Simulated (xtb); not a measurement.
# triplet C2H5NOSi: a chain of runs

Aim: a geometry optimisation (triplet C2H5NOSi, GFN1-xTB), then the harmonic vibrations (triplet C2H5NOSi, GFN1-xTB) of C2H5NOSi. 

Program for the calculation: xtb 6.7.1.

5 further runs of the same task are left out: 1 that didn't finish, 4 set aside as unsound or not needed.

### Step 1. The molecule

C2H5NOSi: 10 atoms, total charge 0, spin state triplet. SMILES of the parent species: `CO[SiH2]C#N`. The shape comes from a force field and isn't a relaxed structure. This is one conformer, not always the lowest. That shape belongs to the parent species and isn't relaxed for this state. The run starts from this shape.

Bond lengths: C1–O2 1.385 Å, O2–Si3 1.644 Å, Si3–C4 1.899 Å, C4–N5 1.170 Å, C1–H6 1.115 Å, C1–H7 1.139 Å, C1–H8 1.048 Å, Si3–H9 1.536 Å, Si3–H10 1.501 Å. Some angles: C1–O2–Si3 115.8°, O2–Si3–C4 116.3°, Si3–C4–N5 172.1°, O2–C1–H6 111.9°, O2–C1–H7 105.6°, O2–C1–H8 113.9°, O2–Si3–H9 108.5°, O2–Si3–H10 109.2°, C4–Si3–H9 107.5°, C4–Si3–H10 111.2°.

### Step 2. A geometry optimisation at GFN1-xTB (run 1)

The input, xcontrol:

```
$chrg 0
$spin 2
$end
```

The input, mol.coord:

```
$coord
     -2.332677928238      0.921997376205     -1.417861511307  c
     -0.006047123599      1.943205373953     -0.791795246218  o
      1.644817618874      0.363016388541      1.313548629227  si
      2.674529384183     -2.943815356942      0.373031937001  c
      3.012412415266     -5.038009848252     -0.249254875838  n
     -3.667202517449      0.947886624112      0.211838298571  h
     -3.223494823387      2.314158612217     -2.795660828771  h
     -2.219483333373     -0.821841891600     -2.351575189484  h
      4.039100618775      1.880277494003      1.937536195579  h
      0.235459875128      0.336371250183      3.775672797002  h
$end
```

Run with:

```bash
$ xtb mol.coord --gfn 1 -I xcontrol --cma --opt vtight | tee out.txt
```

Output:

```text
* xtb version 6.7.1
[...]
          :  # basis functions                  36          :
[...]
          :  # electrons                        28          :
[...]
          :  Hamiltonian                  GFN1-xTB          :
[...]
          :  net charge                          0          :
          :  unpaired electrons                  2          :
[...]
   *** convergence criteria satisfied after 14 iterations ***
[...]
   *** GEOMETRY OPTIMIZATION CONVERGED AFTER 94 ITERATIONS ***
[...]
   *** convergence criteria satisfied after 3 iterations ***
[...]
         ::                     SUMMARY                     ::
         :::::::::::::::::::::::::::::::::::::::::::::::::::::
         :: total energy             -16.554424387804 Eh    ::
         :: gradient norm              0.000023801168 Eh/a0 ::
         :: HOMO-LUMO gap              0.756502231441 eV    ::
         ::.................................................::
         :: SCC energy               -16.724854557195 Eh    ::
         :: -> electrostatic           0.042035479140 Eh    ::
         :: repulsion energy           0.173431041068 Eh    ::
         :: dispersion energy         -0.003000871677 Eh    ::
         :: halogen bond corr.         0.000000000000 Eh    ::
         :: add. restraining           0.000000000000 Eh    ::
         :: total charge               0.000000000000 e     ::
         :::::::::::::::::::::::::::::::::::::::::::::::::::::
[...]
        15        1.0000           -0.2829938              -7.7007 (HOMO)
        16        0.0000           -0.2551928              -6.9441 (LUMO)
[...]
     #   Z sym  total        # sym  WBO       # sym  WBO       # sym  WBO
 ---------------------------------------------------------------------------
     1   6      3.901 --     6      0.985     7      0.982     8      0.982
                             2      0.916
     2   8      2.406 --     3      1.411     1      0.916
     3  14      4.554 --     2      1.411     4      1.121    10      0.913
                             9      0.757     5      0.308
     4   6      3.669 --     5      2.406     3      1.121
     5   7      2.865 --     4      2.406     3      0.308     9      0.104
     6   1      1.007 --     1      0.985
     7   1      1.007 --     1      0.982
     8   1      1.007 --     1      0.982
     9   1      0.970 --     3      0.757     5      0.104
    10   1      0.998 --     3      0.913
 ---------------------------------------------------------------------------
[...]
          | TOTAL ENERGY              -16.554424387804 Eh   |
          | GRADIENT NORM               0.000023801168 Eh/α |
          | HOMO-LUMO GAP               0.756502231441 eV   |
           -------------------------------------------------
[...]
```

Standard error:

```text
normal termination of xtb
```

Wall time 0.54 s (1 thread of Arm Neoverse V1, shared host).

Step by step:

| step | energy from the first frame kept (eV) |
| --- | --- |
| 0 | 0.0000 |
| 4 | -0.9926 |
| 8 | -1.2453 |
| 12 | -1.3016 |
| 16 | -1.3122 |
| 20 | -1.3135 |
| 24 | -1.3136 |
| 28 | -1.3137 |
| 32 | -1.3137 |
| 36 | -1.3138 |
| 40 | -1.3138 |
| 44 | -1.3139 |
| 48 | -1.3139 |
| 52 | -1.3140 |
| 56 | -1.3140 |
| 60 | -1.3140 |
| 64 | -1.3140 |
| 68 | -1.3141 |
| 72 | -1.3141 |
| 76 | -1.3141 |
| 80 | -1.3141 |
| 84 | -1.3141 |
| 88 | -1.3141 |
| 92 | -1.3142 |
| 93 | -1.3142 |

After the run. Bond lengths: C1–O2 1.407 Å, O2–Si3 1.608 Å, Si3–C4 1.849 Å, C4–N5 1.204 Å, C1–H6 1.095 Å, C1–H7 1.095 Å, C1–H8 1.095 Å, Si3–H9 1.473 Å, Si3–H10 1.457 Å. Some angles: C1–O2–Si3 175.6°, O2–Si3–C4 106.1°, Si3–C4–N5 147.1°, O2–C1–H6 110.2°, O2–C1–H7 109.8°, O2–C1–H8 110.1°, O2–Si3–H9 105.6°, O2–Si3–H10 104.1°, C4–Si3–H9 87.8°, C4–Si3–H10 139.5°.

### Step 3. Multiplicity 3: vibrational wavenumbers at GFN1-xTB (run 2)

The input, mol.coord:

```
$coord
     -1.685692394950     -1.846923827903     -0.615238134394  c
      0.227730895279     -0.062228681284     -0.146548260965  o
      2.524144979185      1.813796928938      0.518786512994  si
      5.417674723951      0.275370890880     -0.692301165757  c
      7.418460052921     -0.690430336893     -0.198855880094  n
     -3.067856979762     -1.832788676491      0.924813068131  h
     -2.649906252779     -1.391613215436     -2.389029561274  h
     -0.869992113255     -3.742489206254     -0.768721690237  h
      2.693558926258      3.579670403356     -1.626336097375  h
      1.652187550760      3.174248560579      2.747208250936  h
$end
```

Run with:

```bash
$ xtb mol.coord --gfn1 --cma -u 2 --hess | tee xtb.out
```

Output, shortened:

```text
* xtb version 6.7.1
[...]
          :  # basis functions                  36          :
[...]
          :  # electrons                        28          :
[...]
          :  Hamiltonian                  GFN1-xTB          :
[...]
          :  net charge                          0          :
          :  unpaired electrons                  2          :
[...]
   *** convergence criteria satisfied after 13 iterations ***
[...]
         ::                     SUMMARY                     ::
         :::::::::::::::::::::::::::::::::::::::::::::::::::::
         :: total energy             -16.554424387652 Eh    ::
         :: gradient norm              0.000025981681 Eh/a0 ::
         :: HOMO-LUMO gap              0.756506147071 eV    ::
         ::.................................................::
         :: SCC energy               -16.724855849217 Eh    ::
         :: -> electrostatic           0.042035876012 Eh    ::
         :: repulsion energy           0.173432332826 Eh    ::
         :: dispersion energy         -0.003000871260 Eh    ::
         :: halogen bond corr.         0.000000000000 Eh    ::
         :: add. restraining           0.000000000000 Eh    ::
         :: total charge               0.000000000000 e     ::
         :::::::::::::::::::::::::::::::::::::::::::::::::::::
[...]
        15        1.0000           -0.2829930              -7.7006 (HOMO)
        16        0.0000           -0.2551919              -6.9441 (LUMO)
[...]
 projected vibrational frequencies (cm⁻¹)
eigval :       -0.00    -0.00     0.00     0.00     0.00     0.00
eigval :       36.82    85.82   161.06   200.22   259.87   314.09
eigval :      361.90   580.32   602.99   693.84   741.38   780.13
eigval :     1178.66  1181.57  1280.32  1441.78  1469.07  1469.55
eigval :     1840.89  2017.59  2139.88  2997.45  3031.40  3032.70
 reduced masses (amu)
    1:     10.35    2:      4.96    3:      8.84    4:      7.63    5:      5.27    6:      3.74
    7:      1.04    8:      4.76    9:      3.69   10:      5.31   11:      4.19   12:      2.61
[...]
          | TOTAL ENERGY              -16.554424387652 Eh   |
          | TOTAL ENTHALPY            -16.482360946392 Eh   |
          | TOTAL FREE ENERGY         -16.522506055901 Eh   |
          | GRADIENT NORM               0.000025960703 Eh/α |
[...]
```

Standard error:

```text
normal termination of xtb
```

It also wrote vibspectrum:

```text
$vibrational spectrum
#  mode     symmetry     wave number   IR intensity    selection rules
#                         cm**(-1)      (km*mol⁻¹)        IR
     1                      -0.00         0.00000          -
     2                      -0.00         0.00000          -
     3                       0.00         0.00000          -
     4                       0.00         0.00000          -
     5                       0.00         0.00000          -
     6                       0.00         0.00000          -
     7        a             36.82         0.20673         YES
     8        a             85.82         6.99523         YES
     9        a            161.06        10.40651         YES
    10        a            200.22        14.10565         YES
    11        a            259.87        11.94187         YES
    12        a            314.09         7.10188         YES
    13        a            361.90        20.41502         YES
    14        a            580.32         6.65199         YES
    15        a            602.99        42.54664         YES
    16        a            693.84        39.56974         YES
    17        a            741.38       252.03774         YES
    18        a            780.13        64.17395         YES
    19        a           1178.66         0.10116         YES
    20        a           1181.57         0.29853         YES
    21        a           1280.32       261.05368         YES
    22        a           1441.78         4.75584         YES
    23        a           1469.07         7.40394         YES
    24        a           1469.55         8.67486         YES
    25        a           1840.89       305.69634         YES
    26        a           2017.59        51.19145         YES
    27        a           2139.88       185.81516         YES
    28        a           2997.45        38.65000         YES
    29        a           3031.40        17.73776         YES
    30        a           3032.70        20.69268         YES
$end
```

Wall time 0.37 s (1 thread of Arm Neoverse V1, shared host).

### Step 4. Summary of results

```
                                    quantity         value
    run 1, GFN1-xTB: total energy at the end  -16.55442 Eh
              run 1, GFN1-xTB: dipole moment        4.61 D
run 1, GFN1-xTB: HOMO energy (partly filled)      -7.70 eV
                run 1, GFN1-xTB: LUMO energy      -6.94 eV
          run 1, GFN1-xTB: dispersion energy  -7.88 kJ/mol
                multiplicity 3: total energy  -16.55442 Eh
               multiplicity 3: dipole moment        4.61 D
 multiplicity 3: HOMO energy (partly filled)      -7.70 eV
                 multiplicity 3: LUMO energy      -6.94 eV
           multiplicity 3: dispersion energy  -7.88 kJ/mol
  multiplicity 3: lowest harmonic wavenumber       37 cm⁻¹
 multiplicity 3: highest harmonic wavenumber     3033 cm⁻¹
           multiplicity 3: zero-point energy  166.9 kJ/mol
```

**Reading.** The optimisation (run 1, GFN1-xTB) took 94 steps and changed the energy by -1.314 eV. Mulliken charges (run 1, GFN1-xTB) run from -0.39 on O2 to +0.33 on Si3. All 24 modes (multiplicity 3) are real, so the shape is a minimum at this level.
